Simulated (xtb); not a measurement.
# GFN2-xTB run of C2H3BF3N (SMILES CC#N->B(F)(F)F)

What is the energy change on altering one bond length of C2H3BF3N at GFN2-xTB? 

The results are computed with xtb 6.7.1.

16 further runs of the same task are left out: 16 set aside as unsound or not needed.

## (1) Starting point

The species is C2H3BF3N (10 atoms), meant as a singlet with charge 0. As SMILES, `CC#N->B(F)(F)F`. The coordinates come from a GFN2-xTB relaxation.

Bond lengths: B1–N2 1.687 Å, N2–C3 1.142 Å, C3–C4 1.418 Å, B1–F8 1.345 Å, B1–F9 1.343 Å, B1–F10 1.344 Å, C4–H5 1.090 Å, C4–H6 1.090 Å, C4–H7 1.090 Å. Some angles: B1–N2–C3 177.5°, N2–B1–F8 102.8°, N2–B1–F9 103.1°, N2–B1–F10 103.0°, F8–B1–F9 115.1°, F8–B1–F10 115.0°, F9–B1–F10 115.2°, N2–C3–C4 179.8°, C3–C4–H5 109.4°, C3–C4–H6 109.4°.

## (2) Energy and forces at GFN2-xTB

.CHRG reads:

```
0
```

.UHF reads:

```
0
```

mol.coord reads:

```
$coord
     -0.000018897261      0.010979308784     -4.095849094298  b
     -0.070316709097      0.038002392366     -0.909222827602  n
     -0.032030857812      0.013889487016      1.248409769712  c
      0.006066020860     -0.013643822620      3.926850886972  c
     -1.925989968957     -0.083204641267      4.637709163273  h
      0.933505808304      1.692211950080      4.614711196336  h
      1.040861149444     -1.671595038060      4.578541838311  h
      2.490224395248      0.006708527742     -4.606150736992  f
     -1.222803980723      2.147012336494     -4.718457160578  f
     -1.219496960005     -2.140360500535     -4.676561932395  f
$end
```

Started as:

```sh
xtb mol.coord --grad --parallel 1 > out.txt
```

Log:

```text
* xtb version 6.7.1
   ID    Z sym.   atoms
    1    5 b      1
    2    7 n      2
    3    6 c      3, 4
    4    1 h      5-7
    5    9 f      8-10

           -------------------------------------------------
          |                Calculation Setup                |
           -------------------------------------------------

          program call               : xtb mol.coord --grad --parallel 1
          coordinate file            : mol.coord
          omp threads                :                     1

           -------------------------------------------------
          |                 G F N 2 - x T B                 |
           -------------------------------------------------

      * Hamiltonian:
        H0-scaling (s, p, d)           1.850000    2.230000    2.230000
        zeta-weighting                 0.500000
      * Dispersion:
        s8                             2.700000
        a1                             0.520000
        a2                             5.000000
        s9                             5.000000
      * Repulsion:
        kExp                           1.500000    1.000000
        rExp                           1.000000
      * Coulomb:
        alpha                          2.000000
        third order                    shell-resolved
        anisotropic                    true
        a3                             3.000000
        a5                             4.000000
        cn-shift                       1.200000
        cn-exp                         4.000000
        max-rad                        5.000000

          ...................................................
          :                      SETUP                      :
          :.................................................:
          :  # basis functions                  31          :
          :  # atomic orbitals                  31          :
          :  # shells                           17          :
          :  # electrons                        40          :
          :  max. iterations                   250          :
          :  Hamiltonian                  GFN2-xTB          :
          :  restarted?                      false          :
          :  GBSA solvation                  false          :
          :  PC potential                    false          :
          :  electronic temp.          300.0000000     K    :
          :  accuracy                    1.0000000          :
          :  -> integral cutoff          0.2500000E+02      :
          :  -> integral neglect         0.1000000E-07      :
          :  -> SCF convergence          0.1000000E-05 Eh   :
          :  -> wf. convergence          0.1000000E-03 e    :
          :  Broyden damping             0.4000000          :
          :  net charge                          0          :
          :  unpaired electrons                  0          :
          ...................................................

 iter      E             dE          RMSdq      gap      omega  full diag
   1    -24.3807008 -0.243807E+02  0.800E+00    7.21       0.0  T
   2    -24.4907395 -0.110039E+00  0.472E+00    6.03       1.0  T
   3    -24.4944843 -0.374484E-02  0.162E+00    4.44       1.0  T
   4    -24.4972839 -0.279962E-02  0.118E+00    4.79       1.0  T
   5    -24.5042043 -0.692036E-02  0.386E-01    4.72       1.0  T
   6    -24.5042939 -0.896579E-04  0.106E-01    4.84       1.0  T
   7    -24.5043193 -0.253633E-04  0.270E-02    4.82       1.2  T
   8    -24.5043240 -0.468880E-05  0.731E-03    4.83       4.3  T
   9    -24.5043242 -0.230063E-06  0.237E-03    4.83      13.3  T
  10    -24.5043242 -0.239737E-07  0.896E-04    4.83      35.3  T
  11    -24.5043242 -0.584597E-08  0.159E-04    4.83     199.4  T

   *** convergence criteria satisfied after 11 iterations ***

         #    Occupation            Energy/Eh            Energy/eV
      -------------------------------------------------------------
         1        2.0000           -0.7885056             -21.4563
       ...           ...                  ...                  ...
        14        2.0000           -0.5118026             -13.9269
        15        2.0000           -0.4718245             -12.8390
        16        2.0000           -0.4716677             -12.8347
        17        2.0000           -0.4704970             -12.8029
        18        2.0000           -0.4642799             -12.6337
        19        2.0000           -0.4636104             -12.6155
        20        2.0000           -0.4635569             -12.6140 (HOMO)
        21                         -0.2861629              -7.7869 (LUMO)
        22                         -0.2860980              -7.7851
        23                         -0.0506004              -1.3769
        24                          0.0886435               2.4121
        25                          0.1537306               4.1832
       ...                                ...                  ...
        31                          1.1844106              32.2295
      -------------------------------------------------------------
                  HL-Gap            0.1773940 Eh            4.8271 eV
             Fermi-level           -0.3748599 Eh          -10.2005 eV

 SCC (total)                   0 d,  0 h,  0 min,  0.007 sec
 SCC setup                      ...        0 min,  0.000 sec (  1.310%)
 Dispersion                     ...        0 min,  0.000 sec (  0.668%)
 classical contributions        ...        0 min,  0.000 sec (  0.126%)
 integral evaluation            ...        0 min,  0.001 sec ( 12.605%)
 iterations                     ...        0 min,  0.004 sec ( 55.650%)
 molecular gradient             ...        0 min,  0.002 sec ( 28.309%)
 printout                       ...        0 min,  0.000 sec (  1.138%)

         :::::::::::::::::::::::::::::::::::::::::::::::::::::
         ::                     SUMMARY                     ::
         :::::::::::::::::::::::::::::::::::::::::::::::::::::
         :: total energy             -24.282457592734 Eh    ::
         :: gradient norm              0.000600177896 Eh/a0 ::
         :: HOMO-LUMO gap              4.827135409608 eV    ::
         ::.................................................::
         :: SCC energy               -24.504321821446 Eh    ::
         :: -> isotropic ES            0.110568293368 Eh    ::
         :: -> anisotropic ES         -0.005029187105 Eh    ::
         :: -> anisotropic XC          0.008301659448 Eh    ::
         :: -> dispersion             -0.004250850646 Eh    ::
         :: repulsion energy           0.221864228712 Eh    ::
         :: add. restraining           0.000000000000 Eh    ::
         :: total charge               0.000000000000 e     ::
         :::::::::::::::::::::::::::::::::::::::::::::::::::::

           -------------------------------------------------
          |                Property Printout                |
           -------------------------------------------------

    * Orbital Energies and Occupations

         #    Occupation            Energy/Eh            Energy/eV
      -------------------------------------------------------------
         1        2.0000           -0.7885056             -21.4563
       ...           ...                  ...                  ...
         8        2.0000           -0.5969322             -16.2434
         9        2.0000           -0.5665872             -15.4176
        10        2.0000           -0.5396276             -14.6840
        11        2.0000           -0.5395816             -14.6828
        12        2.0000           -0.5308845             -14.4461
        13        2.0000           -0.5119465             -13.9308
        14        2.0000           -0.5118026             -13.9269
        15        2.0000           -0.4718245             -12.8390
        16        2.0000           -0.4716677             -12.8347
        17        2.0000           -0.4704970             -12.8029
        18        2.0000           -0.4642799             -12.6337
        19        2.0000           -0.4636104             -12.6155
        20        2.0000           -0.4635569             -12.6140 (HOMO)
        21                         -0.2861629              -7.7869 (LUMO)
        22                         -0.2860980              -7.7851
        23                         -0.0506004              -1.3769
        24                          0.0886435               2.4121
        25                          0.1537306               4.1832
        26                          0.1596432               4.3441
        27                          0.1598788               4.3505
        28                          0.3869763              10.5302
        29                          0.4517286              12.2922
        30                          0.4551647              12.3857
        31                          1.1844106              32.2295
      -------------------------------------------------------------
                  HL-Gap            0.1773940 Eh            4.8271 eV
             Fermi-level           -0.3748599 Eh          -10.2005 eV

     #   Z          covCN         q      C6AA      α(0)
     1   5          2.954     0.650    13.030     6.022
     2   7          1.701    -0.072    23.262     7.130
     3   6          1.890     0.164    27.161     8.417
     4   6          3.754    -0.119    22.829     6.813
     5   1          0.925     0.126     1.567     1.957
     6   1          0.925     0.126     1.565     1.957
     7   1          0.925     0.126     1.564     1.956
     8   9          0.722    -0.335    12.735     4.214
     9   9          0.722    -0.334    12.719     4.212
    10   9          0.722    -0.334    12.726     4.213

 Mol. C6AA /au·bohr⁶  :       1062.970731
 Mol. C8AA /au·bohr⁸  :      24093.008050
 Mol. α(0) /au        :         46.890839

Wiberg/Mayer (AO) data.
largest (>0.10) Wiberg bond orders for each atom

 ---------------------------------------------------------------------------
     #   Z sym  total        # sym  WBO       # sym  WBO       # sym  WBO
 ---------------------------------------------------------------------------
     1   5      3.296 --     9      0.923    10      0.921     8      0.919
                             2      0.519
     2   7      3.497 --     3      2.728     1      0.519
     3   6      3.931 --     2      2.728     4      1.116
     4   6      3.978 --     3      1.116     5      0.929     6      0.929
                             7      0.929
     5   1      0.984 --     4      0.929
     6   1      0.984 --     4      0.929
     7   1      0.984 --     4      0.929
     8   9      1.027 --     1      0.919
     9   9      1.028 --     1      0.923
    10   9      1.027 --     1      0.921
 ---------------------------------------------------------------------------

Topologies differ in total number of bonds
Writing topology from bond orders to xtbtopo.mol

molecular dipole:
                 x           y           z       tot (Debye)
 q only:       -0.013      -0.003       3.562
   full:       -0.008      -0.006       3.899       9.909
molecular quadrupole (traceless):
                xx          xy          yy          xz          yz          zz
 q only:        1.077      -0.003       1.085       0.026      -0.004      -2.163
  q+dip:        0.556      -0.002       0.558      -0.011       0.011      -1.114
   full:        1.246      -0.001       1.245      -0.050       0.036      -2.491

           -------------------------------------------------
          | TOTAL ENERGY              -24.282457592734 Eh   |
          | GRADIENT NORM               0.000600177896 Eh/α |
          | HOMO-LUMO GAP               4.827135409608 eV   |
           -------------------------------------------------

------------------------------------------------------------------------
------------------------------------------------------------------------
 total:
 * wall-time:     0 d,  0 h,  0 min,  0.018 sec
 *  cpu-time:     0 d,  0 h,  0 min,  0.018 sec
 * ratio c/w:     1.000 speedup
 SCF:
 * wall-time:     0 d,  0 h,  0 min,  0.008 sec
 *  cpu-time:     0 d,  0 h,  0 min,  0.008 sec
 * ratio c/w:     1.000 speedup
```

Standard error:

```text
normal termination of xtb
```

It took 0.036 s on 1 thread of Arm Neoverse N1, shared host.

[end of part 1 of 2]
